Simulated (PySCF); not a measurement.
# FH₈PSi₃: core binding energies at several levels of theory, part 2 of 4

PySCF 2.14.0. Atoms count from 0. Earlier steps stand in the parts before.

### 5 X-ray photoelectron lines: PBE0, X2C

What the job is given:

```
{"job": {"kind": "xps", "xc": "PBE0"}, "charge": 0, "multiplicity": 1}
F      0.263785    -0.308416    -2.316360
Si    -0.082596     0.028671    -0.748100
Si     1.923138     0.412330     0.403150
Si    -1.283098    -1.760456     0.185084
P     -1.434010     1.850928    -0.705495
H      2.631614     1.595497    -0.174132
H      1.564686     0.707725     1.825883
H      2.830388    -0.775421     0.367588
H     -2.578883    -1.966994    -0.529232
H     -1.560648    -1.420164     1.615944
H     -0.478203    -3.018634     0.133065
H     -1.423302     1.840924     0.726621
H     -0.365360     2.798087    -0.793463
```

Level: delta-SCF UKS PBE0, pcX-2 on the ionised atom, pcseg-1 elsewhere, spin-free X2C.

The log of the run:

```text
ground state, core basis on atom 0 (F), 157 functions
  cycle   1  E = -1316.35507659  |g| = 5.66e-01
  cycle   2  E = -1316.24841339  |g| = 1.02e+00
  cycle   3  E = -1316.41076202  |g| = 3.61e-02
  cycle   4  E = -1316.41096441  |g| = 2.49e-02
  cycle   5  E = -1316.41118130  |g| = 2.91e-03
  cycle   6  E = -1316.41118550  |g| = 6.39e-04
  cycle   7  E = -1316.41118665  |g| = 1.73e-04
  E(ground) = -1316.41030195 Eh
hole in F 1s of atom 0
  cycle   1  E = -1290.09853292  |g| = 2.60e+00
  cycle   2  E = -1290.18549541  |g| = 2.01e+00
  cycle   3  E = -1290.99779133  |g| = 2.47e-01
  cycle   4  E = -1291.01328680  |g| = 1.08e-01
  cycle   5  E = -1291.02243045  |g| = 1.48e-02
  cycle   6  E = -1291.02257305  |g| = 5.24e-03
  cycle   7  E = -1291.02259525  |g| = 6.75e-04
  cycle   8  E = -1291.02259675  |g| = 2.87e-04
  E(ion) = -1291.02123688 Eh   <S^2> = 0.7551   hole on atom = 1.000   binding energy = 690.872 eV
ground state, core basis on atom 1 (Si), 168 functions
  cycle   1  E = -1316.42881458  |g| = 2.24e-01
  cycle   2  E = -1316.42740967  |g| = 1.28e-01
  cycle   3  E = -1316.42845852  |g| = 9.71e-02
  cycle   4  E = -1316.43000089  |g| = 5.45e-03
  cycle   5  E = -1316.43000683  |g| = 9.20e-04
  cycle   6  E = -1316.43000794  |g| = 1.36e-04
  E(ground) = -1316.42960454 Eh
hole in Si 1s of atom 1
  cycle   1  E = -1247.52348604  |g| = 4.39e+00
  cycle   2  E = -1247.48948848  |g| = 2.14e+00
  cycle   3  E = -1248.07664353  |g| = 9.00e-01
  cycle   4  E = -1248.56982691  |g| = 3.18e-01
  cycle   5  E = -1248.62216193  |g| = 1.19e-01
  cycle   6  E = -1248.62727290  |g| = 3.21e-02
  cycle   7  E = -1248.62770013  |g| = 6.37e-03
  cycle   8  E = -1248.62773249  |g| = 1.36e-03
  cycle   9  E = -1248.62773404  |g| = 3.35e-04
  E(ion) = -1248.62736981 Eh   <S^2> = 0.7521   hole on atom = 1.000   binding energy = 1844.993 eV
hole in Si 2p of atom 1
  cycle   1  E = -1312.13768807  |g| = 1.23e+00
  cycle   2  E = -1311.88256946  |g| = 1.19e+00
  cycle   3  E = -1312.42843217  |g| = 3.00e-01
  cycle   4  E = -1312.48425084  |g| = 9.66e-02
  cycle   5  E = -1312.48728629  |g| = 5.25e-02
  cycle   6  E = -1312.48848995  |g| = 5.63e-03
  cycle   7  E = -1312.48851256  |g| = 1.50e-03
  cycle   8  E = -1312.48851303  |g| = 4.73e-04
  E(ion) = -1312.48816741 Eh   <S^2> = 0.7523   hole on atom = 1.002   binding energy = 107.252 eV
  2p3/2 = 106.999 eV   2p1/2 = 107.618 eV
ground state, core basis on atom 2 (Si), 168 functions
  cycle   1  E = -1316.42075740  |g| = 2.07e-01
  cycle   2  E = -1316.42080811  |g| = 2.14e-02
  cycle   3  E = -1316.42080089  |g| = 1.79e-02
  cycle   4  E = -1316.42085556  |g| = 5.26e-03
  cycle   5  E = -1316.42086052  |g| = 5.98e-04
  cycle   6  E = -1316.42085892  |g| = 9.26e-05
  E(ground) = -1316.42114096 Eh
hole in Si 1s of atom 2
  cycle   1  E = -1247.55693216  |g| = 4.38e+00
  cycle   2  E = -1247.88222845  |g| = 1.92e+00
  cycle   3  E = -1248.42488061  |g| = 5.87e-01
  cycle   4  E = -1248.61226044  |g| = 2.38e-01
  cycle   5  E = -1248.64764604  |g| = 7.91e-02
  cycle   6  E = -1248.65016848  |g| = 2.00e-02
  cycle   7  E = -1248.65031870  |g| = 7.55e-03
  cycle   8  E = -1248.65035139  |g| = 1.07e-03
  cycle   9  E = -1248.65035202  |g| = 3.23e-04
  E(ion) = -1248.65067483 Eh   <S^2> = 0.7520   hole on atom = 1.000   binding energy = 1844.128 eV
hole in Si 2p of atom 2
  cycle   1  E = -1312.16608558  |g| = 1.22e+00
  cycle   2  E = -1312.14167994  |g| = 9.65e-01
  cycle   3  E = -1312.47634569  |g| = 2.04e-01
  cycle   4  E = -1312.50396444  |g| = 8.27e-02
  cycle   5  E = -1312.50758680  |g| = 3.10e-02
  cycle   6  E = -1312.50799018  |g| = 7.70e-03
  cycle   7  E = -1312.50802025  |g| = 1.32e-03
  cycle   8  E = -1312.50802165  |g| = 6.39e-04
  cycle   9  E = -1312.50802174  |g| = 1.81e-04
  E(ion) = -1312.50831609 Eh   <S^2> = 0.7537   hole on atom = 1.002   binding energy = 106.473 eV
  2p3/2 = 106.263 eV   2p1/2 = 106.878 eV
ground state, core basis on atom 4 (P), 168 functions
  cycle   1  E = -1316.45176729  |g| = 2.41e-01
  cycle   2  E = -1316.45185093  |g| = 2.23e-02
  cycle   3  E = -1316.45186945  |g| = 1.25e-02
  cycle   4  E = -1316.45189190  |g| = 3.24e-03
  cycle   5  E = -1316.45189405  |g| = 6.52e-04
  cycle   6  E = -1316.45189463  |g| = 7.14e-05
  E(ground) = -1316.45250819 Eh
hole in P 1s of atom 4
  cycle   1  E = -1236.38014759  |g| = 4.76e+00
  cycle   2  E = -1236.72603796  |g| = 2.00e+00
  cycle   3  E = -1237.25327948  |g| = 6.86e-01
  cycle   4  E = -1237.50052569  |g| = 2.35e-01
  cycle   5  E = -1237.53071943  |g| = 7.70e-02
  cycle   6  E = -1237.53260685  |g| = 2.22e-02
  cycle   7  E = -1237.53278700  |g| = 5.58e-03
  cycle   8  E = -1237.53280483  |g| = 7.45e-04
  cycle   9  E = -1237.53280542  |g| = 3.80e-04
  E(ion) = -1237.53340543 Eh   <S^2> = 0.7519   hole on atom = 1.000   binding energy = 2147.498 eV
hole in P 2p of atom 4
  cycle   1  E = -1311.05481994  |g| = 1.36e+00
  cycle   2  E = -1311.05801117  |g| = 1.05e+00
  cycle   3  E = -1311.42322281  |g| = 1.82e-01
  cycle   4  E = -1311.44212028  |g| = 8.34e-02
  cycle   5  E = -1311.44470653  |g| = 3.57e-02
  cycle   6  E = -1311.44520894  |g| = 4.37e-03
  cycle   7  E = -1311.44522091  |g| = 8.03e-04
  cycle   8  E = -1311.44522318  |g| = 3.55e-04
  E(ion) = -1311.44582405 Eh   <S^2> = 0.7529   hole on atom = 1.002   binding energy = 136.239 eV
  2p3/2 = 136.000 eV   2p1/2 = 136.881 eV
```

Wall time 63 s (1 thread of Arm Neoverse V1, shared host); peak memory 0.82 GiB.

The holes in one table. −ε is the ground-state orbital energy:

```tsv
hole	stands for	environment	ΔSCF (eV; 2p as the shell's mean)	−ε (eV)	⟨S²⟩
F1s on F0	F0	fluorine bonded to Si	690.87	674.2	0.755
Si1s on Si1	Si1	silicon bonded to F, P, 2 Si	1844.99	1808.0	0.752
Si2p on Si1	Si1	silicon bonded to F, P, 2 Si	107.21	100.8	0.752
Si1s on Si2	Si2, Si3	silicon bonded to Si, 3 H	1844.13	1806.8	0.752
Si2p on Si2	Si2, Si3	silicon bonded to Si, 3 H	106.47	99.8	0.754
P1s on P4	P4	phosphorus bonded to Si, 2 H	2147.50	2106.7	0.752
P2p on P4	P4	phosphorus bonded to Si, 2 H	136.29	129.2	0.753
```

Each hole run stands for the others of its class of like atoms.

With the spin-orbit splitting: Si1 2p3/2 107.00, 2p1/2 107.62 eV; Si2 2p3/2 106.26, 2p1/2 106.88 eV; P4 2p3/2 136.00, 2p1/2 136.88 eV. The table gives each 2p level as the mean over the whole 2p shell (two parts 2p3/2, one part 2p1/2), which differs a little from the single hole in the log.

### 6 X-ray photoelectron lines: PBE, X2C

The job, as its differences from that of step 5:

```diff
@@ -1,2 +1,2 @@
-{"job": {"kind": "xps", "xc": "PBE0"}, "charge": 0, "multiplicity": 1}
+{"job": {"kind": "xps", "xc": "PBE"}, "charge": 0, "multiplicity": 1}
 F      0.263785    -0.308416    -2.316360
```

With the program's defaults for keys left out, this is: delta-SCF UKS PBE, pcX-2 on the ionised atom, pcseg-1 elsewhere, spin-free X2C.

The log of the run:

```text
ground state, core basis on atom 0 (F), 157 functions
  cycle   1  E = -1316.23814400  |g| = 6.12e-01
  cycle   2  E = -1315.89828666  |g| = 1.58e+00
  cycle   3  E = -1316.29985844  |g| = 8.44e-02
  cycle   4  E = -1316.30111530  |g| = 6.22e-02
  cycle   5  E = -1316.30244569  |g| = 1.39e-02
  cycle   6  E = -1316.30251483  |g| = 3.78e-03
  cycle   7  E = -1316.30251628  |g| = 7.87e-04
  cycle   8  E = -1316.30251616  |g| = 2.31e-04
  E(ground) = -1316.30131947 Eh
hole in F 1s of atom 0
  cycle   1  E = -1289.99358487  |g| = 2.62e+00
  cycle   2  E = -1289.52082262  |g| = 2.42e+00
  cycle   3  E = -1290.78613895  |g| = 4.69e-01
  cycle   4  E = -1290.79317511  |g| = 3.95e-01
  cycle   5  E = -1290.92090073  |g| = 5.17e-02
  cycle   6  E = -1290.92220886  |g| = 3.00e-02
  cycle   7  E = -1290.92300019  |g| = 3.61e-03
  cycle   8  E = -1290.92300975  |g| = 1.32e-03
  cycle   9  E = -1290.92300981  |g| = 1.80e-04
  E(ion) = -1290.92119313 Eh   <S^2> = 0.7541   hole on atom = 1.000   binding energy = 690.628 eV
ground state, core basis on atom 1 (Si), 168 functions
  cycle   1  E = -1316.32025311  |g| = 2.80e-01
  cycle   2  E = -1316.31656234  |g| = 1.75e-01
  cycle   3  E = -1316.31524956  |g| = 1.92e-01
  cycle   4  E = -1316.32149006  |g| = 1.55e-02
  cycle   5  E = -1316.32153685  |g| = 4.16e-03
  cycle   6  E = -1316.32154280  |g| = 6.95e-04
  cycle   7  E = -1316.32154863  |g| = 3.06e-04
  E(ground) = -1316.32103783 Eh
hole in Si 1s of atom 1
  cycle   1  E = -1247.45048803  |g| = 4.42e+00
  cycle   2  E = -1246.05049445  |g| = 2.81e+00
  cycle   3  E = -1246.76675872  |g| = 1.44e+00
  cycle   4  E = -1248.32783917  |g| = 5.72e-01
  cycle   5  E = -1248.54865989  |g| = 1.67e-01
  cycle   6  E = -1248.55441093  |g| = 1.49e-01
  cycle   7  E = -1248.56273763  |g| = 4.32e-02
  cycle   8  E = -1248.56382419  |g| = 1.01e-02
  cycle   9  E = -1248.56389760  |g| = 2.57e-03
  cycle  10  E = -1248.56390084  |g| = 4.87e-04
  E(ion) = -1248.56344537 Eh   <S^2> = 0.7516   hole on atom = 1.000   binding energy = 1843.778 eV
hole in Si 2p of atom 1
  cycle   1  E = -1312.04022850  |g| = 1.24e+00
  cycle   2  E = -1310.91124446  |g| = 1.75e+00
  cycle   3  E = -1312.21079744  |g| = 4.77e-01
  cycle   4  E = -1312.36898494  |g| = 1.80e-01
  cycle   5  E = -1312.39007558  |g| = 6.90e-02
  cycle   6  E = -1312.39404652  |g| = 1.19e-02
  cycle   7  E = -1312.39412820  |g| = 5.08e-03
  cycle   8  E = -1312.39414330  |g| = 3.02e-03
  cycle   9  E = -1312.39414769  |g| = 4.14e-04
  E(ion) = -1312.39371324 Eh   <S^2> = 0.7515   hole on atom = 1.002   binding energy = 106.868 eV
  2p3/2 = 106.605 eV   2p1/2 = 107.232 eV
ground state, core basis on atom 2 (Si), 168 functions
  cycle   1  E = -1316.31299689  |g| = 2.66e-01
  cycle   2  E = -1316.31293706  |g| = 4.05e-02
  cycle   3  E = -1316.31259429  |g| = 4.83e-02
  cycle   4  E = -1316.31316094  |g| = 1.37e-02
  cycle   5  E = -1316.31319759  |g| = 3.04e-03
  cycle   6  E = -1316.31320095  |g| = 4.36e-04
  E(ground) = -1316.31360055 Eh
hole in Si 1s of atom 2
  cycle   1  E = -1247.48255963  |g| = 4.42e+00
  cycle   2  E = -1245.95322645  |g| = 2.76e+00
  cycle   3  E = -1240.63202264  |g| = 2.16e+00
  cycle   4  E = -1245.18583758  |g| = 1.57e+00
  cycle   5  E = -1248.53264234  |g| = 2.59e-01
  cycle   6  E = -1248.55555220  |g| = 2.25e-01
  cycle   7  E = -1248.58159739  |g| = 9.45e-02
  cycle   8  E = -1248.58499539  |g| = 3.57e-02
  cycle   9  E = -1248.58557715  |g| = 1.50e-02
  cycle  10  E = -1248.58573209  |g| = 3.79e-03
  cycle  11  E = -1248.58574172  |g| = 7.38e-04
  cycle  12  E = -1248.58574311  |g| = 2.71e-04
  E(ion) = -1248.58620722 Eh   <S^2> = 0.7515   hole on atom = 1.000   binding energy = 1842.956 eV
hole in Si 2p of atom 2
  cycle   1  E = -1312.06780488  |g| = 1.23e+00
  cycle   2  E = -1311.08642975  |g| = 1.58e+00
  cycle   3  E = -1312.21695291  |g| = 4.80e-01
  cycle   4  E = -1312.38809306  |g| = 2.02e-01
  cycle   5  E = -1312.40777379  |g| = 1.05e-01
  cycle   6  E = -1312.41313822  |g| = 3.40e-02
  cycle   7  E = -1312.41362489  |g| = 8.75e-03
  cycle   8  E = -1312.41367349  |g| = 3.60e-03
  cycle   9  E = -1312.41368231  |g| = 6.86e-04
  cycle  10  E = -1312.41368370  |g| = 1.33e-04
  E(ion) = -1312.41410830 Eh   <S^2> = 0.7522   hole on atom = 1.002   binding energy = 106.111 eV
  2p3/2 = 105.897 eV   2p1/2 = 106.520 eV
ground state, core basis on atom 4 (P), 168 functions
  cycle   1  E = -1316.34385443  |g| = 3.09e-01
  cycle   2  E = -1316.34392081  |g| = 3.89e-02
  cycle   3  E = -1316.34388343  |g| = 3.11e-02
  cycle   4  E = -1316.34406794  |g| = 1.28e-02
  cycle   5  E = -1316.34410007  |g| = 2.62e-03
  cycle   6  E = -1316.34410309  |g| = 3.20e-04
  E(ground) = -1316.34493425 Eh
hole in P 1s of atom 4
  cycle   1  E = -1236.31030491  |g| = 4.79e+00
  cycle   2  E = -1234.39333604  |g| = 2.82e+00
  cycle   3  E = -1228.95080738  |g| = 2.24e+00
  cycle   4  E = -1236.11425258  |g| = 1.08e+00
  cycle   5  E = -1237.35134278  |g| = 4.14e-01
  cycle   6  E = -1237.41825498  |g| = 2.74e-01
  cycle   7  E = -1237.46971179  |g| = 7.04e-02
  cycle   8  E = -1237.47097120  |g| = 4.65e-02
  cycle   9  E = -1237.47202035  |g| = 1.57e-02
  cycle  10  E = -1237.47215208  |g| = 3.24e-03
  cycle  11  E = -1237.47215965  |g| = 7.20e-04
  cycle  12  E = -1237.47215958  |g| = 3.30e-04
  E(ion) = -1237.47296346 Eh   <S^2> = 0.7514   hole on atom = 1.000   binding energy = 2146.216 eV
hole in P 2p of atom 4
  cycle   1  E = -1310.95835183  |g| = 1.38e+00
  cycle   2  E = -1309.14578856  |g| = 1.84e+00
  cycle   3  E = -1310.96406617  |g| = 6.91e-01
  cycle   4  E = -1311.33565635  |g| = 1.83e-01
  cycle   5  E = -1311.33674724  |g| = 1.76e-01
  cycle   6  E = -1311.35128583  |g| = 3.90e-02
  cycle   7  E = -1311.35197857  |g| = 1.38e-02
  cycle   8  E = -1311.35209281  |g| = 3.17e-03
  cycle   9  E = -1311.35210041  |g| = 1.13e-03
  cycle  10  E = -1311.35210074  |g| = 1.56e-04
  E(ion) = -1311.35290728 Eh   <S^2> = 0.7517   hole on atom = 1.002   binding energy = 135.840 eV
  2p3/2 = 135.608 eV   2p1/2 = 136.500 eV
```

Run time: 31 s. Hardware: 1 thread of Arm Neoverse V1, shared host; peak memory 0.65 GiB.

Binding energies by hole, beside the orbital energy of the ground state; the difference holds orbital relaxation and, for a density functional, its self-interaction error:

```tsv
hole	stands for	environment	ΔSCF (eV; 2p as the shell's mean)	−ε (eV)	⟨S²⟩
F1s on F0	F0	fluorine bonded to Si	690.63	660.3	0.754
Si1s on Si1	Si1	silicon bonded to F, P, 2 Si	1843.78	1784.8	0.752
Si2p on Si1	Si1	silicon bonded to F, P, 2 Si	106.81	95.2	0.752
Si1s on Si2	Si2, Si3	silicon bonded to Si, 3 H	1842.96	1783.7	0.752
Si2p on Si2	Si2, Si3	silicon bonded to Si, 3 H	106.10	94.3	0.752
P1s on P4	P4	phosphorus bonded to Si, 2 H	2146.22	2081.7	0.751
P2p on P4	P4	phosphorus bonded to Si, 2 H	135.91	123.1	0.752
```

Each hole run stands for the others of its class of like atoms.

With the spin-orbit splitting: Si1 2p3/2 106.61, 2p1/2 107.23 eV; Si2 2p3/2 105.90, 2p1/2 106.52 eV; P4 2p3/2 135.61, 2p1/2 136.50 eV. The table gives each 2p level as the mean over the whole 2p shell (two parts 2p3/2, one part 2p1/2), which differs a little from the single hole in the log.

[end of part 2 of 4]
